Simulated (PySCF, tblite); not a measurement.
# C₆H₇ClGe: geometry, infrared bands and NMR shifts

What infrared bands and NMR shifts should C₆H₇ClGe (`C=C[C]1=C(Cl)C=[CH][GeH2]1`) show?

Computed with tblite 0.8.0 and PySCF 2.14.0, with density-fitted response routines of our own, on a single molecule in the gas phase. Atoms are numbered from 0 throughout.

**1. The starting structure**

15 atoms, charge 0, multiplicity 1; geometry from: force field or distance geometry start.

Bonds of the start (Å): C0–C1 1.32, C1–C2 1.50, C2–C3 1.33, C3–Cl4 1.75, C3–C5 1.47, C5–C6 1.33, C6–Ge7 1.90, Ge7–C2 1.92, C0–H8 1.09, C0–H9 1.08, C1–H10 1.08, C5–H11 1.08, C6–H12 1.08, Ge7–H13 1.54, Ge7–H14 1.55.

**2. Geometry optimisation with GFN2-xTB**

Job settings and geometry (Å):

```
{"job": {"kind": "relax", "xc": "GFN2-xTB", "basis": "xTB"}, "charge": 0, "multiplicity": 1}
C     -2.554500     0.616000     0.080400
C     -1.725900    -0.232300    -0.504600
C     -0.255100    -0.228200    -0.232200
C      0.607000    -1.061800    -0.805900
Cl     0.157000    -2.333300    -1.928700
C      2.008800    -0.883300    -0.402700
C      2.239400     0.102100     0.460500
Ge     0.637100     0.995300     0.944000
H     -3.615400     0.562800    -0.142800
H     -2.229300     1.374500     0.780200
H     -2.135600    -0.969000    -1.181400
H      2.809600    -1.505300    -0.783000
H      3.215000     0.351700     0.853500
H      0.251100     0.761200     2.420800
H      0.586500     2.457800     0.420000
```

Started as:

```sh
> OMP_NUM_THREADS=1 python probes_run.py task.json out
```

One launch serves the whole session: the jobs run in the order shown.

Log:

```text
step      E/eV     max force
  0    -620.19252    3.270
  1    -620.32577    0.815
  2    -620.36091    0.463
  3    -620.39086    0.582
  4    -620.41485    0.490
  5    -620.43714    0.364
  6    -620.44803    0.354
  7    -620.45550    0.384
  8    -620.46290    0.343
  9    -620.46846    0.240
 10    -620.47152    0.143
 11    -620.47276    0.105
 12    -620.47348    0.067
 13    -620.47406    0.066
 14    -620.47447    0.045
 15    -620.47483    0.057
 16    -620.47513    0.046
 17    -620.47537    0.038
 18    -620.47558    0.042
 19    -620.47576    0.040
 20    -620.47589    0.026
 21    -620.47600    0.034
 22    -620.47610    0.032
 23    -620.47625    0.041
 24    -620.47644    0.052
 25    -620.47663    0.041
 26    -620.47676    0.028
 27    -620.47687    0.033
 28    -620.47699    0.030
 29    -620.47709    0.029
 30    -620.47717    0.024
 31    -620.47722    0.018
 32    -620.47726    0.017
 33    -620.47729    0.016
 34    -620.47731    0.009
```

Relaxation path: (not every step is listed)

```tsv
step	energy from step 0 (eV)	largest force (eV/Å)
0	0.0000	3.2702
1	-0.1333	0.8150
2	-0.1684	0.4629
3	-0.1983	0.5818
4	-0.2223	0.4899
5	-0.2446	0.3638
6	-0.2555	0.3543
7	-0.2630	0.3837
8	-0.2704	0.3431
10	-0.2790	0.1434
12	-0.2810	0.0674
14	-0.2820	0.0453
16	-0.2826	0.0457
18	-0.2831	0.0425
20	-0.2834	0.0265
22	-0.2836	0.0322
24	-0.2839	0.0519
26	-0.2842	0.0276
28	-0.2845	0.0298
29	-0.2846	0.0291
30	-0.2847	0.0238
31	-0.2847	0.0177
32	-0.2847	0.0169
33	-0.2848	0.0160
34	-0.2848	0.0095
```

Close pairs (by a distance rule), those that changed most:

```tsv
bond	before (Å)	after (Å)	change (Å)
C1–C2	1.496	1.434	-0.061
Ge7–H14	1.554	1.501	-0.053
C6–Ge7	1.897	1.949	+0.052
C2–Ge7	1.917	1.968	+0.050
Ge7–H13	1.544	1.501	-0.043
C3–Cl4	1.755	1.728	-0.027
C2–C3	1.329	1.350	+0.021
C3–C5	1.470	1.453	-0.016
```

The end geometry stands in the next job.

**3. Infrared spectrum with GFN2-xTB**

Job settings and geometry (Å):

```
{"job": {"kind": "ir", "xc": "GFN2-xTB", "basis": "xTB"}, "charge": 0, "multiplicity": 1}
C     -2.599110     0.591476     0.052452
C     -1.733955    -0.249278    -0.508474
C     -0.325922    -0.213548    -0.237329
C      0.599072    -1.038563    -0.772490
Cl     0.225309    -2.297252    -1.895737
C      1.995037    -0.880127    -0.401071
C      2.295837     0.091998     0.467895
Ge     0.647346     1.009627     0.958142
H     -3.653838     0.558188    -0.156731
H     -2.258642     1.345942     0.748115
H     -2.076263    -1.004840    -1.205360
H      2.721417    -1.549016    -0.839449
H      3.304351     0.276878     0.794948
H      0.269462     0.909070     2.407473
H      0.585485     2.457433     0.565704
```

Log:

```text
mode    cm-1     km/mol
  1      91.2      0.07
  2     118.2      0.01
  3     146.3      1.56
  4     204.2      0.10
  5     235.6      0.17
  6     272.8      0.08
  7     284.9      7.04
  8     436.8      2.81
  9     438.1     24.44
 10     466.1     45.13
 11     466.7      2.81
 12     559.0     45.59
 13     586.8      3.57
 14     593.7     44.28
 15     673.2     33.52
 16     679.0      1.38
 17     754.6     37.38
 18     796.0     56.04
 19     821.4    190.63
 20     870.2     12.60
 21     905.7      1.97
 22     977.9     23.72
 23     988.6     14.41
 24    1068.1     10.13
 25    1120.8     22.71
 26    1213.9     15.59
 27    1275.2      2.48
 28    1279.3      3.10
 29    1391.1      3.39
 30    1526.4     20.86
 31    1585.4     25.44
 32    1645.7      2.17
 33    1960.9    233.06
 34    2019.5    434.58
 35    3041.0     12.78
 36    3054.8     45.86
 37    3070.3     24.04
 38    3099.1     24.98
 39    3131.4     28.98
```

The strongest bands and the atoms that carry them (share of the mass-weighted mode):

```tsv
cm⁻¹	km/mol	atoms
466	45.1	C3 29 %, H14 21 %, H13 21 %
559	45.6	H13 28 %, H14 28 %, C5 12 %
594	44.3	C6 25 %, H14 18 %, H13 16 %, C1 10 %
796	56.0	C3 21 %, C5 20 %, C2 18 %, C6 12 %
821	190.6	H14 47 %, H13 47 %
1961	233.1	H14 50 %, H13 49 %
2020	434.6	H13 50 %, H14 48 %
3055	45.9	H9 76 %, H10 13 %
```

**4. Shielding tensors: PBE0/pcSseg-1**

Settings changed since step 3:

```diff
@@ -1,2 +1,2 @@
-{"job": {"kind": "ir", "xc": "GFN2-xTB", "basis": "xTB"}, "charge": 0, "multiplicity": 1}
+{"job": {"kind": "nmr", "xc": "PBE0", "basis": "pcSseg-1"}, "charge": 0, "multiplicity": 1}
 C     -2.599110     0.591476     0.052452
```

With the program's defaults for keys left out, this is: GIAO PBE0/pcSseg-1 NMR shielding, non-relativistic, gas phase.

Log:

```text
coarse grid: 62120 points
cycle   1  E = -2768.9447705928  dE =  5.697e-01  |g| = 9.309e-01  |ddm| = 4.078e+00
cycle   2  E = -2768.9016377346  dE =  4.313e-02  |g| = 9.924e-01  |ddm| = 1.107e+00
cycle   3  E = -2769.0201186592  dE = -1.185e-01  |g| = 1.768e-01  |ddm| = 7.467e-01
cycle   4  E = -2769.0260698761  dE = -5.951e-03  |g| = 9.613e-02  |ddm| = 2.556e-01
cycle   5  E = -2769.0283111335  dE = -2.241e-03  |g| = 1.051e-02  |ddm| = 1.007e-01
cycle   6  E = -2769.0283323358  dE = -2.120e-05  |g| = 4.808e-03  |ddm| = 1.509e-02
cycle   7  E = -2769.0283376252  dE = -5.289e-06  |g| = 1.806e-03  |ddm| = 6.403e-03
final grid: 129640 points
cycle   8  E = -2769.0283805614  dE =  1.598e-06  |g| = 3.058e-03  |ddm| = 5.521e-03
cycle   9  E = -2769.0283746590  dE =  5.902e-06  |g| = 5.602e-03  |ddm| = 8.755e-03
cycle  10  E = -2769.0283830373  dE = -8.378e-06  |g| = 3.207e-04  |ddm| = 5.684e-03
cycle  11  E = -2769.0283830580  dE = -2.069e-08  |g| = 8.635e-05  |ddm| = 3.492e-04
cycle  12  E = -2769.0283830600  dE = -1.928e-09  |g| = 1.187e-05  |ddm| = 9.246e-05
cycle  13  E = -2769.0283830600  dE = -3.047e-11  |g| = 2.856e-06  |ddm| = 1.320e-05
converged SCF energy = -2769.0283830600

GIAO shielding tensors (ppm)
atom      isotropic    diamagn.    paramagn.     s11        s22        s33       span
  0 C       59.232     255.495    -196.263    -45.029     71.070    151.655    196.684
  1 C       45.459     250.890    -205.432    -69.867     43.882    162.361    232.228
  2 C       42.426     260.055    -217.629    -35.981     26.749    136.511    172.491
  3 C       37.967     252.578    -214.611    -47.041     69.864     91.078    138.119
  4 Cl     712.228    1147.622    -435.394    456.592    748.730    931.361    474.769
  5 C       28.536     250.533    -221.997    -81.457     50.430    116.635    198.092
  6 C       53.628     261.216    -207.589    -56.111     46.301    170.693    226.804
  7 Ge    1489.724    2754.475   -1264.751   1380.588   1476.284   1612.301    231.713
  8 H       26.114      28.319      -2.206     24.119     24.507     29.715      5.596
  9 H       26.065      32.722      -6.656     23.296     23.731     31.169      7.874
 10 H       24.391      30.609      -6.219     21.352     22.126     29.694      8.342
 11 H       24.774      30.036      -5.262     22.165     23.726     28.430      6.265
 12 H       25.343      30.339      -4.997     24.135     25.409     26.484      2.349
 13 H       26.919      28.889      -1.970     20.529     21.672     38.555     18.026
 14 H       26.921      28.886      -1.965     20.533     21.672     38.558     18.025
```

It took 98 s on 1 thread of Arm Neoverse N1, shared host; peak memory 0.88 GiB.

Shifts follow as δ = σ(reference) − σ, with reference shieldings (ppm) from runs at the same level and on the same kind of geometry: ¹H TMS 31.72, ¹³C TMS 186.9, ⁷³Ge GeMe4 1331, ³⁵Cl HCl 950. The references are single molecules in the gas phase. Atoms listed in one row are averaged.

```tsv
atoms	environment	σ (ppm)	δ (ppm)
C5	alkene CH	28.5	158.4
C3	fully substituted alkene carbon	38.0	149.0
C2	fully substituted alkene carbon	42.4	144.5
C1	alkene CH	45.5	141.5
C6	alkene CH	53.6	133.3
C0	terminal =CH2 carbon	59.2	127.7
H10	hydrogen on an alkene CH	24.39	7.33
H11	hydrogen on an alkene CH	24.77	6.94
H12	hydrogen on an alkene CH	25.34	6.37
H9	hydrogen on a terminal =CH2 carbon	26.07	5.65
H8	hydrogen on a terminal =CH2 carbon	26.11	5.60
H13, H14	hydrogen on a germanium bonded to 2 C, in a 5-membered ring	26.92	4.80
Cl4	chlorine bonded to C	712	238
Ge7	germanium bonded to 2 C, 2 H, in a 5-membered ring	1490	-159
```

Charges from the same density, by scheme (e):

```tsv
atoms	Mulliken	IAO	Hirshfeld	ESP fit
C0	-0.15	-0.30	-0.09	-0.42
C1	-0.14	-0.13	-0.06	-0.13
C2	-0.37	-0.24	-0.10	-0.05
C3	-0.15	-0.02	0.01	-0.03
Cl4	-0.10	-0.03	-0.02	-0.07
C5	0.06	-0.14	-0.06	-0.03
C6	-0.38	-0.39	-0.13	-0.43
Ge7	0.65	0.63	0.34	0.45
```

Mayer bond orders: C0–C1 1.89, C1–C2 1.14, C2–C3 1.56, C3–Cl4 1.09, C3–C5 1.07, C5–C6 1.76, C6–Ge7 0.90, Ge7–C2 0.79.

Ring of atoms C2, C3, C5, C6, Ge7: NICS(0) -0.2, NICS(1) -1.8, NICS(1)zz 3.2 ppm (means of both faces).

Orbitals, density, ELF and potential are computed afterwards from the orbital file.

Frontier orbitals at PBE0/pcSseg-1, with the share of their density that lies nearest to each atom:

```tsv
orbital	energy (eV)	lies on
HOMO	-6.34	C0, C2, C3 about 18 % each; C6 15 %; Cl4 8 %
LUMO	-1.99	C2, C3, C6 about 17 % each; C0, C5 about 11 % each
```

ELF in a plane through or near 13 of the atoms.

Ten even steps from '0' (0.00) to '9' (1.00):
```
0000000000000000000000000000
0000000000000000000000000000
0000000000000000000000000000
0000000000000000000000000000
0000000000001110000000000000
0000000000123331000100000000
0000068522423222008991000000
0000599977814612059992000000
0000599931852235039984430000
0000025543523887235629996000
0000000364534582738569997000
0000028954683956543428992000
0000089996653431799700000000
0000059960158730699930000000
0000001001775286049810000000
0000000016885298100000000000
0000000014787775100000000000
0000000001233221000000000000
0000000000000000000000000000
0000000000000000000000000000
```
The map spans 12.6 Å across and 11.1 Å up, centred on the molecule. Atoms in the plane (x, y in Å): C0 (2.7, 0.2), C1 (1.7, -0.7), C2 (0.3, -0.4), C3 (-0.8, -1.2), Cl4 (-0.6, -2.9), C5 (-2.1, -0.7), C6 (-2.3, 0.6), Ge7 (-0.5, 1.5), H8 (3.7, -0.1), H9 (2.4, 1.2), H10 (1.9, -1.8), H11 (-2.9, -1.4), H12 (-3.2, 1.1).

On the surface of density 0.002 e/bohr³ the electrostatic potential runs from -0.54 V near C1 to 1.21 V near Ge7.

**5. What came out**

| quantity | value |
| --- | --- |
| strongest single infrared mode (GFN2-xTB) | 2020 cm⁻¹, 435 km/mol |
| zero-point energy (GFN2-xTB) | 62.7 kcal/mol |
| ¹³C shifts against TMS (PBE0/pcSseg-1) | 158.4, 149.0, 144.5, 141.5, 133.3, 127.7 ppm |
| ¹H shifts against TMS (PBE0/pcSseg-1, means over atoms taken as alike) | 7.33, 6.94, 6.37, 5.65, 5.60, 4.80 ppm |
| ³⁵Cl shifts against HCl (PBE0/pcSseg-1) | 238 ppm |
| ⁷³Ge shifts against GeMe4 (PBE0/pcSseg-1) | -159 ppm |
| surface potential, least and greatest | -0.54 V and 1.21 V |

In words: The optimisation took 34 steps and gained 0.285 eV; among the close pairs (by a distance rule), C1–C2 changed most, from 1.496 to 1.434 Å. All 39 modes are real, so the xTB geometry is a minimum. The strongest single mode, at 2020 cm⁻¹, moves mainly H13 and H14. Unscaled tight-binding wavenumbers are off by several per cent, some by more. Its intensities can rank the bands wrongly. At PBE0/pcSseg-1: The widest tensor belongs to Cl4: span 475 ppm, with a paramagnetic part of -435 ppm. At PBE0/pcSseg-1, counted by nearest atom on the grid, the HOMO lies on C0, C2, C3 about 18 % each; C6 15 %, the LUMO on C2, C3, C6 about 17 % each; C0, C5 about 11 % each. Spin-orbit coupling is left out, which matters for shieldings and couplings at and beside the heavy atoms.
